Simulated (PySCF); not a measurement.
# C₂H₇OPSi: core binding energies at several levels of theory, part 2 of 4

PySCF 2.14.0. Atoms count from 0.

## 5. X-ray photoelectron lines: PBE0, X2C

What the job is given:

```
{"job": {"kind": "xps", "xc": "PBE0"}, "charge": 0, "multiplicity": 1}
C     -2.107203     0.037540     0.448331
C     -1.065463     0.578013    -0.194686
Si     0.690915     0.220862     0.325514
O      0.715432    -0.852488     1.604031
P      1.741371    -0.700832    -1.462483
H     -1.962574    -0.617062     1.315505
H     -3.144286     0.227364     0.150058
H     -1.259902     1.235305    -1.052997
H      1.372053     1.448662     0.822234
H      0.491541    -1.763987     1.392138
H      3.047406    -0.283012    -1.062742
H      1.516647     0.449804    -2.280483
```

Method: delta-SCF UKS PBE0, pcX-2 on the ionised atom, pcseg-1 elsewhere, spin-free X2C.

Log:

```text
ground state, core basis on atom 0 (C), 144 functions
  cycle   1  E = -787.32445577  |g| = 6.65e-01
  cycle   2  E = -787.20772273  |g| = 1.02e+00
  cycle   3  E = -787.41230776  |g| = 9.25e-02
  cycle   4  E = -787.41410294  |g| = 3.67e-02
  cycle   5  E = -787.41443028  |g| = 1.28e-02
  cycle   6  E = -787.41446740  |g| = 3.88e-03
  cycle   7  E = -787.41447140  |g| = 5.80e-04
  cycle   8  E = -787.41447184  |g| = 1.50e-04
  E(ground) = -787.41430317 Eh
hole in C 1s of atom 0
  cycle   1  E = -776.17647864  |g| = 1.51e+00
  cycle   2  E = -774.67133771  |g| = 1.96e+00
  cycle   3  E = -776.52562729  |g| = 5.67e-01
  cycle   4  E = -776.71361325  |g| = 2.73e-01
  cycle   5  E = -776.74502197  |g| = 1.21e-01
  cycle   6  E = -776.75176279  |g| = 2.39e-02
  cycle   7  E = -776.75206043  |g| = 1.08e-02
  cycle   8  E = -776.75213373  |g| = 4.25e-03
  cycle   9  E = -776.75215901  |g| = 2.20e-03
  cycle  10  E = -776.75217475  |g| = 1.09e-03
  cycle  11  E = -776.75217872  |g| = 4.74e-04
  E(ion) = -776.75203114 Eh   <S^2> = 0.7832   hole on atom = 1.000   binding energy = 290.135 eV
ground state, core basis on atom 1 (C), 144 functions
  cycle   1  E = -787.41529295  |g| = 5.90e-02
  cycle   2  E = -787.41515364  |g| = 2.85e-02
  cycle   3  E = -787.41509142  |g| = 3.24e-02
  cycle   4  E = -787.41536563  |g| = 1.10e-03
  cycle   5  E = -787.41536539  |g| = 2.47e-04
  E(ground) = -787.41530220 Eh
hole in C 1s of atom 1
  cycle   1  E = -776.18970308  |g| = 1.52e+00
  cycle   2  E = -774.34692761  |g| = 2.04e+00
  cycle   3  E = -776.50789750  |g| = 6.00e-01
  cycle   4  E = -776.73043529  |g| = 2.74e-01
  cycle   5  E = -776.75910061  |g| = 1.18e-01
  cycle   6  E = -776.76575395  |g| = 2.08e-02
  cycle   7  E = -776.76606273  |g| = 7.75e-03
  cycle   8  E = -776.76613545  |g| = 4.43e-03
  cycle   9  E = -776.76617102  |g| = 3.01e-03
  cycle  10  E = -776.76620229  |g| = 1.32e-03
  cycle  11  E = -776.76620768  |g| = 5.47e-04
  cycle  12  E = -776.76620829  |g| = 1.30e-04
  E(ion) = -776.76607658 Eh   <S^2> = 0.7879   hole on atom = 1.000   binding energy = 289.780 eV
ground state, core basis on atom 2 (Si), 155 functions
  cycle   1  E = -787.48740521  |g| = 2.10e-01
  cycle   2  E = -787.48748245  |g| = 3.61e-02
  cycle   3  E = -787.48751189  |g| = 2.86e-02
  cycle   4  E = -787.48768703  |g| = 5.70e-03
  cycle   5  E = -787.48769474  |g| = 1.48e-03
  cycle   6  E = -787.48769575  |g| = 1.19e-04
  E(ground) = -787.48771934 Eh
hole in Si 1s of atom 2
  cycle   1  E = -718.60652996  |g| = 4.39e+00
  cycle   2  E = -718.76953517  |g| = 2.03e+00
  cycle   3  E = -719.27318962  |g| = 8.33e-01
  cycle   4  E = -719.62503525  |g| = 3.50e-01
  cycle   5  E = -719.67943817  |g| = 1.45e-01
  cycle   6  E = -719.69016248  |g| = 1.87e-02
  cycle   7  E = -719.69036757  |g| = 4.68e-03
  cycle   8  E = -719.69038050  |g| = 1.17e-03
  cycle   9  E = -719.69038123  |g| = 5.32e-04
  cycle  10  E = -719.69038079  |g| = 1.88e-04
  E(ion) = -719.69036415 Eh   <S^2> = 0.7519   hole on atom = 1.000   binding energy = 1844.860 eV
hole in Si 2p of atom 2
  cycle   1  E = -783.21995065  |g| = 1.23e+00
  cycle   2  E = -783.07309063  |g| = 1.11e+00
  cycle   3  E = -783.49212371  |g| = 3.26e-01
  cycle   4  E = -783.54752982  |g| = 1.22e-01
  cycle   5  E = -783.55343439  |g| = 5.13e-02
  cycle   6  E = -783.55490773  |g| = 5.82e-03
  cycle   7  E = -783.55492889  |g| = 1.31e-03
  cycle   8  E = -783.55493033  |g| = 4.88e-04
  E(ion) = -783.55489572 Eh   <S^2> = 0.7529   hole on atom = 1.002   binding energy = 107.018 eV
  2p3/2 = 106.779 eV   2p1/2 = 107.396 eV
ground state, core basis on atom 3 (O), 144 functions
  cycle   1  E = -787.44462074  |g| = 9.09e-02
  cycle   2  E = -787.44452220  |g| = 3.51e-02
  cycle   3  E = -787.44446648  |g| = 4.02e-02
  cycle   4  E = -787.44474517  |g| = 2.55e-03
  cycle   5  E = -787.44474509  |g| = 6.58e-04
  cycle   6  E = -787.44474567  |g| = 1.80e-04
  E(ground) = -787.44481973 Eh
hole in O 1s of atom 3
  cycle   1  E = -766.86678060  |g| = 2.23e+00
  cycle   2  E = -766.50821584  |g| = 2.08e+00
  cycle   3  E = -767.63464332  |g| = 3.31e-01
  cycle   4  E = -767.67015229  |g| = 1.31e-01
  cycle   5  E = -767.68080239  |g| = 4.59e-02
  cycle   6  E = -767.68170211  |g| = 1.85e-02
  cycle   7  E = -767.68189751  |g| = 2.93e-03
  cycle   8  E = -767.68190533  |g| = 9.84e-04
  cycle   9  E = -767.68190591  |g| = 3.63e-04
  E(ion) = -767.68178744 Eh   <S^2> = 0.7578   hole on atom = 1.000   binding energy = 537.780 eV
ground state, core basis on atom 4 (P), 155 functions
  cycle   1  E = -787.50739710  |g| = 2.46e-01
  cycle   2  E = -787.50689040  |g| = 7.56e-02
  cycle   3  E = -787.50631085  |g| = 9.19e-02
  cycle   4  E = -787.50788872  |g| = 5.59e-03
  cycle   5  E = -787.50789348  |g| = 2.59e-03
  cycle   6  E = -787.50789582  |g| = 2.40e-04
  E(ground) = -787.50775177 Eh
hole in P 1s of atom 4
  cycle   1  E = -707.45066837  |g| = 4.76e+00
  cycle   2  E = -707.75813008  |g| = 2.02e+00
  cycle   3  E = -708.30239052  |g| = 7.21e-01
  cycle   4  E = -708.56222830  |g| = 2.62e-01
  cycle   5  E = -708.59154491  |g| = 1.18e-01
  cycle   6  E = -708.59714694  |g| = 2.00e-02
  cycle   7  E = -708.59731419  |g| = 9.07e-03
  cycle   8  E = -708.59735614  |g| = 2.61e-03
  cycle   9  E = -708.59735877  |g| = 6.14e-04
  cycle  10  E = -708.59736039  |g| = 2.90e-04
  E(ion) = -708.59714684 Eh   <S^2> = 0.7518   hole on atom = 1.000   binding energy = 2147.267 eV
hole in P 2p of atom 4
  cycle   1  E = -782.12488565  |g| = 1.36e+00
  cycle   2  E = -782.15241169  |g| = 1.03e+00
  cycle   3  E = -782.48617546  |g| = 2.04e-01
  cycle   4  E = -782.50414501  |g| = 1.10e-01
  cycle   5  E = -782.50865755  |g| = 3.79e-02
  cycle   6  E = -782.50934748  |g| = 7.65e-03
  cycle   7  E = -782.50937810  |g| = 1.96e-03
  cycle   8  E = -782.50937855  |g| = 8.70e-04
  cycle   9  E = -782.50938001  |g| = 3.15e-04
  E(ion) = -782.50916120 Eh   <S^2> = 0.7528   hole on atom = 1.002   binding energy = 136.019 eV
  2p3/2 = 135.781 eV   2p1/2 = 136.663 eV
```

Wall time 47 s (1 thread of Arm Neoverse V1, shared host); peak memory 0.58 GiB.

Binding energies by hole, beside the orbital energy of the ground state; the difference holds orbital relaxation and, for a density functional, its self-interaction error:

```csv
hole,stands for,environment,ΔSCF (eV; 2p as the shell's mean),−ε (eV),⟨S²⟩
C1s on C0,C0,terminal =CH2 carbon,290.14,278.8,0.783
C1s on C1,C1,alkene CH,289.78,278.5,0.788
Si1s on Si2,Si2,"silicon bonded to C, O, P, H",1844.86,1807.3,0.752
Si2p on Si2,Si2,"silicon bonded to C, O, P, H",106.98,100.1,0.753
O1s on O3,O3,"oxygen bonded to Si, H",537.78,523.1,0.758
P1s on P4,P4,"phosphorus bonded to Si, 2 H",2147.27,2106.3,0.752
P2p on P4,P4,"phosphorus bonded to Si, 2 H",136.08,128.8,0.753
```

With the spin-orbit splitting: Si2 2p3/2 106.78, 2p1/2 107.40 eV; P4 2p3/2 135.78, 2p1/2 136.66 eV. The table gives each 2p level as the mean over the whole 2p shell (two parts 2p3/2, one part 2p1/2), which differs a little from the single hole in the log.

## 6. X-ray photoelectron lines: PBE, X2C

The job, as its differences from that of step 5:

```diff
@@ -1,2 +1,2 @@
-{"job": {"kind": "xps", "xc": "PBE0"}, "charge": 0, "multiplicity": 1}
+{"job": {"kind": "xps", "xc": "PBE"}, "charge": 0, "multiplicity": 1}
 C     -2.107203     0.037540     0.448331
```

Level: delta-SCF UKS PBE, pcX-2 on the ionised atom, pcseg-1 elsewhere, spin-free X2C.

Log:

```text
ground state, core basis on atom 0 (C), 144 functions
  cycle   1  E = -787.21431338  |g| = 8.10e-01
  cycle   2  E = -786.70189557  |g| = 1.75e+00
  cycle   3  E = -787.33914316  |g| = 2.20e-01
  cycle   4  E = -787.35012674  |g| = 9.80e-02
  cycle   5  E = -787.35191078  |g| = 5.58e-02
  cycle   6  E = -787.35269330  |g| = 1.48e-02
  cycle   7  E = -787.35276158  |g| = 2.67e-03
  cycle   8  E = -787.35276268  |g| = 7.27e-04
  cycle   9  E = -787.35276354  |g| = 1.86e-04
  E(ground) = -787.35250340 Eh
hole in C 1s of atom 0
  cycle   1  E = -776.13002569  |g| = 1.52e+00
  cycle   2  E = -773.88796994  |g| = 2.32e+00
  cycle   3  E = -776.38435886  |g| = 6.75e-01
  cycle   4  E = -776.52657844  |g| = 5.65e-01
  cycle   5  E = -776.69259006  |g| = 1.59e-01
  cycle   6  E = -776.70447782  |g| = 5.90e-02
  cycle   7  E = -776.70631638  |g| = 2.41e-02
  cycle   8  E = -776.70664388  |g| = 8.42e-03
  cycle   9  E = -776.70668091  |g| = 1.46e-03
  cycle  10  E = -776.70668239  |g| = 6.25e-04
  cycle  11  E = -776.70668263  |g| = 2.68e-04
  E(ion) = -776.70645152 Eh   <S^2> = 0.7729   hole on atom = 1.000   binding energy = 289.694 eV
ground state, core basis on atom 1 (C), 144 functions
  cycle   1  E = -787.35318018  |g| = 7.34e-02
  cycle   2  E = -787.35253016  |g| = 5.28e-02
  cycle   3  E = -787.35189985  |g| = 7.10e-02
  cycle   4  E = -787.35328276  |g| = 5.01e-03
  cycle   5  E = -787.35329126  |g| = 4.12e-04
  E(ground) = -787.35316873 Eh
hole in C 1s of atom 1
  cycle   1  E = -776.14098127  |g| = 1.53e+00
  cycle   2  E = -773.51117142  |g| = 2.41e+00
  cycle   3  E = -776.34824200  |g| = 7.11e-01
  cycle   4  E = -776.58753398  |g| = 5.08e-01
  cycle   5  E = -776.69481349  |g| = 2.09e-01
  cycle   6  E = -776.71566902  |g| = 6.28e-02
  cycle   7  E = -776.71813583  |g| = 1.92e-02
  cycle   8  E = -776.71828224  |g| = 1.02e-02
  cycle   9  E = -776.71833306  |g| = 2.31e-03
  cycle  10  E = -776.71833797  |g| = 9.36e-04
  cycle  11  E = -776.71834052  |g| = 5.92e-04
  cycle  12  E = -776.71834056  |g| = 1.45e-04
  E(ion) = -776.71812950 Eh   <S^2> = 0.7735   hole on atom = 1.000   binding energy = 289.394 eV
ground state, core basis on atom 2 (Si), 155 functions
  cycle   1  E = -787.42533543  |g| = 2.69e-01
  cycle   2  E = -787.42521693  |g| = 5.65e-02
  cycle   3  E = -787.42497975  |g| = 5.53e-02
  cycle   4  E = -787.42569097  |g| = 1.17e-02
  cycle   5  E = -787.42572750  |g| = 5.22e-03
  cycle   6  E = -787.42573428  |g| = 5.07e-04
  cycle   7  E = -787.42573529  |g| = 2.35e-04
  E(ground) = -787.42574654 Eh
hole in Si 1s of atom 2
  cycle   1  E = -718.57983349  |g| = 4.42e+00
  cycle   2  E = -717.72483660  |g| = 2.66e+00
  cycle   3  E = -718.32272124  |g| = 1.38e+00
  cycle   4  E = -719.39706944  |g| = 6.86e-01
  cycle   5  E = -719.55971127  |g| = 4.50e-01
  cycle   6  E = -719.66905070  |g| = 7.61e-02
  cycle   7  E = -719.67214080  |g| = 3.64e-02
  cycle   8  E = -719.67286476  |g| = 1.59e-02
  cycle   9  E = -719.67297613  |g| = 2.84e-03
  cycle  10  E = -719.67298075  |g| = 9.18e-04
  cycle  11  E = -719.67298071  |g| = 2.27e-04
  E(ion) = -719.67294246 Eh   <S^2> = 0.7515   hole on atom = 1.000   binding energy = 1843.648 eV
hole in Si 2p of atom 2
  cycle   1  E = -783.16879359  |g| = 1.24e+00
  cycle   2  E = -782.39474586  |g| = 1.59e+00
  cycle   3  E = -783.30852658  |g| = 5.50e-01
  cycle   4  E = -783.46353671  |g| = 2.81e-01
  cycle   5  E = -783.49342160  |g| = 1.49e-01
  cycle   6  E = -783.50654186  |g| = 2.20e-02
  cycle   7  E = -783.50686975  |g| = 5.91e-03
  cycle   8  E = -783.50688567  |g| = 3.49e-03
  cycle   9  E = -783.50689171  |g| = 1.04e-03
  cycle  10  E = -783.50689179  |g| = 1.68e-04
  E(ion) = -783.50682825 Eh   <S^2> = 0.7519   hole on atom = 1.002   binding energy = 106.639 eV
  2p3/2 = 106.391 eV   2p1/2 = 107.017 eV
ground state, core basis on atom 3 (O), 144 functions
  cycle   1  E = -787.38204004  |g| = 1.14e-01
  cycle   2  E = -787.38150714  |g| = 6.11e-02
  cycle   3  E = -787.38101301  |g| = 8.18e-02
  cycle   4  E = -787.38223512  |g| = 8.33e-03
  cycle   5  E = -787.38225492  |g| = 2.70e-03
  cycle   6  E = -787.38226003  |g| = 7.87e-04
  cycle   7  E = -787.38225960  |g| = 9.63e-05
  E(ground) = -787.38233151 Eh
hole in O 1s of atom 3
  cycle   1  E = -766.81244329  |g| = 2.25e+00
  cycle   2  E = -764.47461626  |g| = 2.76e+00
  cycle   3  E = -767.31489597  |g| = 7.11e-01
  cycle   4  E = -767.51375541  |g| = 4.05e-01
  cycle   5  E = -767.58818916  |g| = 2.72e-01
  cycle   6  E = -767.62370962  |g| = 9.96e-02
  cycle   7  E = -767.62982681  |g| = 1.84e-02
  cycle   8  E = -767.63007219  |g| = 4.12e-03
  cycle   9  E = -767.63008427  |g| = 1.19e-03
  cycle  10  E = -767.63008545  |g| = 3.49e-04
  E(ion) = -767.62993466 Eh   <S^2> = 0.7563   hole on atom = 1.000   binding energy = 537.490 eV
ground state, core basis on atom 4 (P), 155 functions
  cycle   1  E = -787.44602841  |g| = 3.12e-01
  cycle   2  E = -787.44492751  |g| = 9.60e-02
  cycle   3  E = -787.44120713  |g| = 1.65e-01
  cycle   4  E = -787.44648429  |g| = 1.62e-02
  cycle   5  E = -787.44651105  |g| = 1.06e-02
  cycle   6  E = -787.44653998  |g| = 1.09e-03
  cycle   7  E = -787.44654185  |g| = 2.89e-04
  E(ground) = -787.44631262 Eh
hole in P 1s of atom 4
  cycle   1  E = -707.42720364  |g| = 4.79e+00
  cycle   2  E = -704.93469876  |g| = 2.96e+00
  cycle   3  E = -694.76837931  |g| = 3.20e+00
  cycle   4  E = -708.48197701  |g| = 4.00e-01
  cycle   5  E = -708.32462948  |g| = 6.77e-01
  cycle   6  E = -708.56978400  |g| = 1.54e-01
  cycle   7  E = -708.58168544  |g| = 4.10e-02
  cycle   8  E = -708.58243940  |g| = 2.45e-02
  cycle   9  E = -708.58268516  |g| = 3.80e-03
  cycle  10  E = -708.58269159  |g| = 6.91e-04
  cycle  11  E = -708.58269162  |g| = 2.31e-04
  E(ion) = -708.58237715 Eh   <S^2> = 0.7514   hole on atom = 1.000   binding energy = 2145.997 eV
hole in P 2p of atom 4
  cycle   1  E = -782.07486087  |g| = 1.37e+00
  cycle   2  E = -779.92878504  |g| = 1.92e+00
  cycle   3  E = -779.95434079  |g| = 1.60e+00
  cycle   4  E = -782.43718238  |g| = 2.06e-01
  cycle   5  E = -782.43170057  |g| = 2.55e-01
  cycle   6  E = -782.46101959  |g| = 5.16e-02
  cycle   7  E = -782.46182226  |g| = 2.95e-02
  cycle   8  E = -782.46217479  |g| = 1.63e-02
  cycle   9  E = -782.46231204  |g| = 1.84e-03
  cycle  10  E = -782.46231451  |g| = 3.79e-04
  E(ion) = -782.46199121 Eh   <S^2> = 0.7517   hole on atom = 1.002   binding energy = 135.630 eV
  2p3/2 = 135.401 eV   2p1/2 = 136.293 eV
```

Run time: 25 s. Hardware: 1 thread of Arm Neoverse V1, shared host; peak memory 0.58 GiB.

The holes in one table. −ε is the ground-state orbital energy:

```csv
hole,stands for,environment,ΔSCF (eV; 2p as the shell's mean),−ε (eV),⟨S²⟩
C1s on C0,C0,terminal =CH2 carbon,289.69,269.5,0.773
C1s on C1,C1,alkene CH,289.39,269.2,0.773
Si1s on Si2,Si2,"silicon bonded to C, O, P, H",1843.65,1784.1,0.751
Si2p on Si2,Si2,"silicon bonded to C, O, P, H",106.60,94.6,0.752
O1s on O3,O3,"oxygen bonded to Si, H",537.49,510.7,0.756
P1s on P4,P4,"phosphorus bonded to Si, 2 H",2146.00,2081.3,0.751
P2p on P4,P4,"phosphorus bonded to Si, 2 H",135.70,122.7,0.752
```

With the spin-orbit splitting: Si2 2p3/2 106.39, 2p1/2 107.02 eV; P4 2p3/2 135.40, 2p1/2 136.29 eV. The table gives each 2p level as the mean over the whole 2p shell (two parts 2p3/2, one part 2p1/2), which differs a little from the single hole in the log.

## 7. Core-electron binding energies: HF, X2C

The job, as its differences from that of step 6:

```diff
@@ -1,2 +1,2 @@
-{"job": {"kind": "xps", "xc": "PBE"}, "charge": 0, "multiplicity": 1}
+{"job": {"kind": "xps", "xc": "HF"}, "charge": 0, "multiplicity": 1}
 C     -2.107203     0.037540     0.448331
```

With the program's defaults for keys left out, this is: delta-SCF UKS HF, pcX-2 on the ionised atom, pcseg-1 elsewhere, spin-free X2C.

Log:

```text
ground state, core basis on atom 0 (C), 144 functions
  cycle   1  E = -785.58583981  |g| = 5.38e-01
  cycle   2  E = -785.65473296  |g| = 2.90e-01
  cycle   3  E = -785.67180087  |g| = 7.00e-02
  cycle   4  E = -785.67351925  |g| = 1.11e-02
  cycle   5  E = -785.67359298  |g| = 3.10e-03
  cycle   6  E = -785.67359967  |g| = 1.26e-03
  cycle   7  E = -785.67360064  |g| = 3.36e-04
  E(ground) = -785.67360064 Eh
hole in C 1s of atom 0
  cycle   1  E = -774.41779564  |g| = 1.49e+00
  cycle   2  E = -774.73358253  |g| = 8.76e-01
  cycle   3  E = -774.98825685  |g| = 1.24e-01
  cycle   4  E = -774.99663936  |g| = 3.89e-02
  cycle   5  E = -774.99804708  |g| = 2.27e-02
  cycle   6  E = -774.99952662  |g| = 1.54e-02
  cycle   7  E = -775.00049284  |g| = 1.23e-02
  cycle   8  E = -775.00122070  |g| = 9.67e-03
  cycle   9  E = -775.00204746  |g| = 4.23e-03
  cycle  10  E = -775.00218079  |g| = 1.20e-03
  cycle  11  E = -775.00218612  |g| = 4.49e-04
  E(ion) = -775.00218612 Eh   <S^2> = 0.9463   hole on atom = 1.000   binding energy = 290.384 eV
ground state, core basis on atom 1 (C), 144 functions
  cycle   1  E = -785.67557658  |g| = 2.67e-02
  cycle   2  E = -785.67564941  |g| = 5.34e-03
  cycle   3  E = -785.67565546  |g| = 3.14e-03
  cycle   4  E = -785.67565783  |g| = 3.33e-04
  E(ground) = -785.67565783 Eh
hole in C 1s of atom 1
  cycle   1  E = -774.44171282  |g| = 1.50e+00
  cycle   2  E = -774.74329189  |g| = 8.93e-01
  cycle   3  E = -775.01125046  |g| = 1.33e-01
  cycle   4  E = -775.01969969  |g| = 3.69e-02
  cycle   5  E = -775.02088041  |g| = 2.13e-02
  cycle   6  E = -775.02210831  |g| = 1.60e-02
  cycle   7  E = -775.02302567  |g| = 1.29e-02
  cycle   8  E = -775.02406429  |g| = 1.00e-02
  cycle   9  E = -775.02499865  |g| = 4.37e-03
  cycle  10  E = -775.02514825  |g| = 1.21e-03
  cycle  11  E = -775.02515314  |g| = 3.84e-04
  E(ion) = -775.02515314 Eh   <S^2> = 0.9573   hole on atom = 1.000   binding energy = 289.815 eV
ground state, core basis on atom 2 (Si), 155 functions
  cycle   1  E = -785.75020822  |g| = 7.70e-02
  cycle   2  E = -785.75055855  |g| = 9.89e-03
  cycle   3  E = -785.75057983  |g| = 3.32e-03
  cycle   4  E = -785.75058301  |g| = 9.03e-04
  cycle   5  E = -785.75058342  |g| = 3.11e-04
  E(ground) = -785.75058342 Eh
hole in Si 1s of atom 2
  cycle   1  E = -716.78066799  |g| = 4.32e+00
  cycle   2  E = -717.69727710  |g| = 1.04e+00
  cycle   3  E = -717.82808712  |g| = 1.46e-01
  cycle   4  E = -717.83647293  |g| = 5.34e-02
  cycle   5  E = -717.83779514  |g| = 1.07e-02
  cycle   6  E = -717.83789523  |g| = 4.32e-03
  cycle   7  E = -717.83792750  |g| = 1.86e-03
  cycle   8  E = -717.83793620  |g| = 1.08e-03
  cycle   9  E = -717.83793966  |g| = 7.28e-04
  cycle  10  E = -717.83794235  |g| = 5.11e-04
  cycle  11  E = -717.83794362  |g| = 4.48e-04
  E(ion) = -717.83794362 Eh   <S^2> = 0.7551   hole on atom = 1.000   binding energy = 1847.997 eV
hole in Si 2p of atom 2
  cycle   1  E = -781.49575367  |g| = 1.21e+00
  cycle   2  E = -781.76626990  |g| = 4.52e-01
  cycle   3  E = -781.82072125  |g| = 6.46e-02
  cycle   4  E = -781.82285963  |g| = 2.73e-02
  cycle   5  E = -781.82333268  |g| = 8.62e-03
  cycle   6  E = -781.82343596  |g| = 4.44e-03
  cycle   7  E = -781.82348150  |g| = 2.18e-03
  cycle   8  E = -781.82349537  |g| = 1.27e-03
  cycle   9  E = -781.82350108  |g| = 6.85e-04
  cycle  10  E = -781.82350337  |g| = 4.12e-04
  E(ion) = -781.82350337 Eh   <S^2> = 0.7607   hole on atom = 1.002   binding energy = 106.861 eV
  2p3/2 = 106.649 eV   2p1/2 = 107.244 eV
ground state, core basis on atom 3 (O), 144 functions
  cycle   1  E = -785.70681613  |g| = 3.52e-02
  cycle   2  E = -785.70692494  |g| = 7.48e-03
  cycle   3  E = -785.70693359  |g| = 4.22e-03
  cycle   4  E = -785.70693665  |g| = 5.23e-04
  cycle   5  E = -785.70693682  |g| = 1.75e-04
  E(ground) = -785.70693682 Eh
hole in O 1s of atom 3
  cycle   1  E = -765.13147516  |g| = 2.20e+00
  cycle   2  E = -765.66867470  |g| = 1.13e+00
  cycle   3  E = -765.93632105  |g| = 9.72e-02
  cycle   4  E = -765.93904300  |g| = 2.02e-02
  cycle   5  E = -765.93939886  |g| = 1.10e-02
  cycle   6  E = -765.93951398  |g| = 4.51e-03
  cycle   7  E = -765.93953636  |g| = 1.40e-03
  cycle   8  E = -765.93953881  |g| = 5.00e-04
  E(ion) = -765.93953881 Eh   <S^2> = 0.7679   hole on atom = 1.000   binding energy = 537.898 eV
ground state, core basis on atom 4 (P), 155 functions
  cycle   1  E = -785.76822498  |g| = 9.16e-02
  cycle   2  E = -785.76852552  |g| = 2.64e-02
  cycle   3  E = -785.76862268  |g| = 1.21e-02
  cycle   4  E = -785.76864971  |g| = 8.18e-04
  cycle   5  E = -785.76865015  |g| = 2.99e-04
  E(ground) = -785.76865015 Eh
hole in P 1s of atom 4
  cycle   1  E = -705.61261631  |g| = 4.68e+00
  cycle   2  E = -706.60841562  |g| = 1.08e+00
  cycle   3  E = -706.72942564  |g| = 1.05e-01
  cycle   4  E = -706.73244717  |g| = 2.29e-02
  cycle   5  E = -706.73268387  |g| = 7.81e-03
  cycle   6  E = -706.73273397  |g| = 3.51e-03
  cycle   7  E = -706.73275560  |g| = 1.80e-03
  cycle   8  E = -706.73276522  |g| = 9.10e-04
  cycle   9  E = -706.73276785  |g| = 4.74e-04
  E(ion) = -706.73276785 Eh   <S^2> = 0.7549   hole on atom = 1.000   binding energy = 2150.676 eV
hole in P 2p of atom 4
  cycle   1  E = -780.39678839  |g| = 1.34e+00
  cycle   2  E = -780.72942674  |g| = 4.71e-01
  cycle   3  E = -780.77189751  |g| = 3.18e-02
  cycle   4  E = -780.77252472  |g| = 1.60e-02
  cycle   5  E = -780.77268680  |g| = 6.67e-03
  cycle   6  E = -780.77275171  |g| = 3.22e-03
  cycle   7  E = -780.77277583  |g| = 2.35e-03
  cycle   8  E = -780.77277334  |g| = 1.41e-03
  cycle   9  E = -780.77277453  |g| = 6.39e-04
  cycle  10  E = -780.77277583  |g| = 2.96e-04
  E(ion) = -780.77277583 Eh   <S^2> = 0.7601   hole on atom = 1.002   binding energy = 135.945 eV
  2p3/2 = 135.672 eV   2p1/2 = 136.524 eV
```

Run time: 28 s. Hardware: 1 thread of Arm Neoverse V1, shared host; peak memory 0.48 GiB.

The holes in one table. −ε is the ground-state orbital energy:

```csv
hole,stands for,environment,ΔSCF (eV; 2p as the shell's mean),−ε (eV),⟨S²⟩
C1s on C0,C0,terminal =CH2 carbon,290.38 (doubtful),306.3,0.946
C1s on C1,C1,alkene CH,289.81 (doubtful),305.7,0.957
Si1s on Si2,Si2,"silicon bonded to C, O, P, H",1848.00,1876.8,0.755
Si2p on Si2,Si2,"silicon bonded to C, O, P, H",106.85,115.8,0.761
O1s on O3,O3,"oxygen bonded to Si, H",537.90,559.9,0.768
P1s on P4,P4,"phosphorus bonded to Si, 2 H",2150.68,2181.2,0.755
P2p on P4,P4,"phosphorus bonded to Si, 2 H",135.96,146.2,0.760
```

Doubtful: the ion did not converge, its hole moved, or its ⟨S²⟩ is well above 0.75.

With the spin-orbit splitting: Si2 2p3/2 106.65, 2p1/2 107.24 eV; P4 2p3/2 135.67, 2p1/2 136.52 eV. The table gives each 2p level as the mean over the whole 2p shell (two parts 2p3/2, one part 2p1/2), which differs a little from the single hole in the log.

(Part 2 of 4 ends here.)
